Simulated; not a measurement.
# La5N: one candidate of a structure search

Aim: relax a trial structure of La5N and see where it ends.

Computed with an electronic-structure code (DFT PBE, scalar-relativistic, plane waves, PAW, unless a step's input says otherwise).

1 further run of the same task is left out (it didn't finish).

**1. Starting point**

It takes space group P6/mmm (No. 191, hexagonal). The conventional cell has a = 5.718 Å, b = 5.718 Å, c = 6.364 Å, α = 90.00°, β = 90.00°, γ = 120.00°. Around La (site symmetry mmm) lie 4 La at 2.86 Å and 2 N at 2.86 Å. Around La (site symmetry 6mm) lie 1 N at 1.71 Å. N (site symmetry 6/mmm) is surrounded by 2 La at 1.71 Å.

As a file:

```cif
data_structure
_symmetry_space_group_name_H-M 'P6/mmm'
_symmetry_Int_Tables_number 191
_cell_length_a 5.7178
_cell_length_b 5.7178
_cell_length_c 6.3644
_cell_angle_alpha 90.000
_cell_angle_beta 90.000
_cell_angle_gamma 120.000
_cell_volume 180.20
loop_
_atom_site_label
_atom_site_type_symbol
_atom_site_symmetry_multiplicity
_atom_site_Wyckoff_symbol
_atom_site_fract_x
_atom_site_fract_y
_atom_site_fract_z
_atom_site_occupancy
La1 La 3 f 0.50000 0.00000 0.00000 1
La2 La 2 e 0.00000 0.00000 0.73154 1
N1 N 1 a 0.00000 0.00000 0.00000 1
```

The cell is invented: random cell by space group and Wyckoff sites (P6/mmm, No. 191). The dimensions are guesses.

**2. The guess as it stands, on a coarse mesh**

File input.yaml:

```yaml
crystal:
  lattice:
    - [5.71778838, 0.0, 0.0]
    - [-2.85889419, 4.95174999, 0.0]
    - [0.0, 0.0, 6.36444761]
  atoms:
    - { symbol: La, position: [0.5, 0.0, 0.0] }
    - { symbol: La, position: [0.0, 0.5, 0.0] }
    - { symbol: La, position: [0.5, 0.5, 0.0] }
    - { symbol: La, position: [0.0, 0.0, 0.73154476] }
    - { symbol: La, position: [0.0, 0.0, 0.26845524] }
    - { symbol: "N", position: [0.0, 0.0, 0.0] }
basis:
  ecutwfc: 420
kpoints:
  mp_grid: { grid: [6, 6, 4] }
hamiltonian:
  xc: pbe
scf:
  occupations: { method: gaussian, width: 0.1 }
  lower_state_search: "off"
output:
  forces: true
  stress: true
  eigenvalues: true
```

Command:

```bash
> dft run input.yaml --threads 1 --pin off --max-ram 2560MiB --backend cpu --events-out ev --progress --plain --runs-dir out
```

The program printed, cut to the lines that bear on the results:

```text
[...]
SCF converged after 10 iterations
Free energy (F): -31623.638018 eV
[...]
E sigma→0 (E₀):  -31623.621847 eV
Entropy (-TS):   -0.032342 eV (-5.390 meV/atom)
Fermi energy:    11.492361 eV
[...]
--- Forces (eV/Å), atoms counted from 1 ---
  atom   1  La     0.00000000    -0.00000000    -0.00000000
  atom   2  La     0.00000000     0.00000000     0.00000000
  atom   3  La     0.00000000     0.00000000     0.00000000
  atom   4  La     0.00000000    -0.00000000   -14.99825506
  atom   5  La     0.00000000    -0.00000000    14.99825506
  atom   6  N      0.00000000    -0.00000000     0.00000000
[...]
--- Stress (GPa, compression-positive) ---
       14.391293       0.000000      -0.000000
        0.000000      14.391293       0.000000
       -0.000000       0.000000      59.406297
  P = ⅓ Tr σ = 29.3963 GPa (293.963 kbar)
--- Band table (eV; the first three rows and the last of 21) ---
[...]
```

It took 12 s on 1 thread of Arm Neoverse V1, shared host; peak memory 0.46 GiB.

The probe gives pressure 29.4 GPa, largest force 15.00 eV/Å, gap on this mesh none (metal). A guess like this is first relaxed loosely on the coarse mesh.

(Continued in part 2 of 3.)
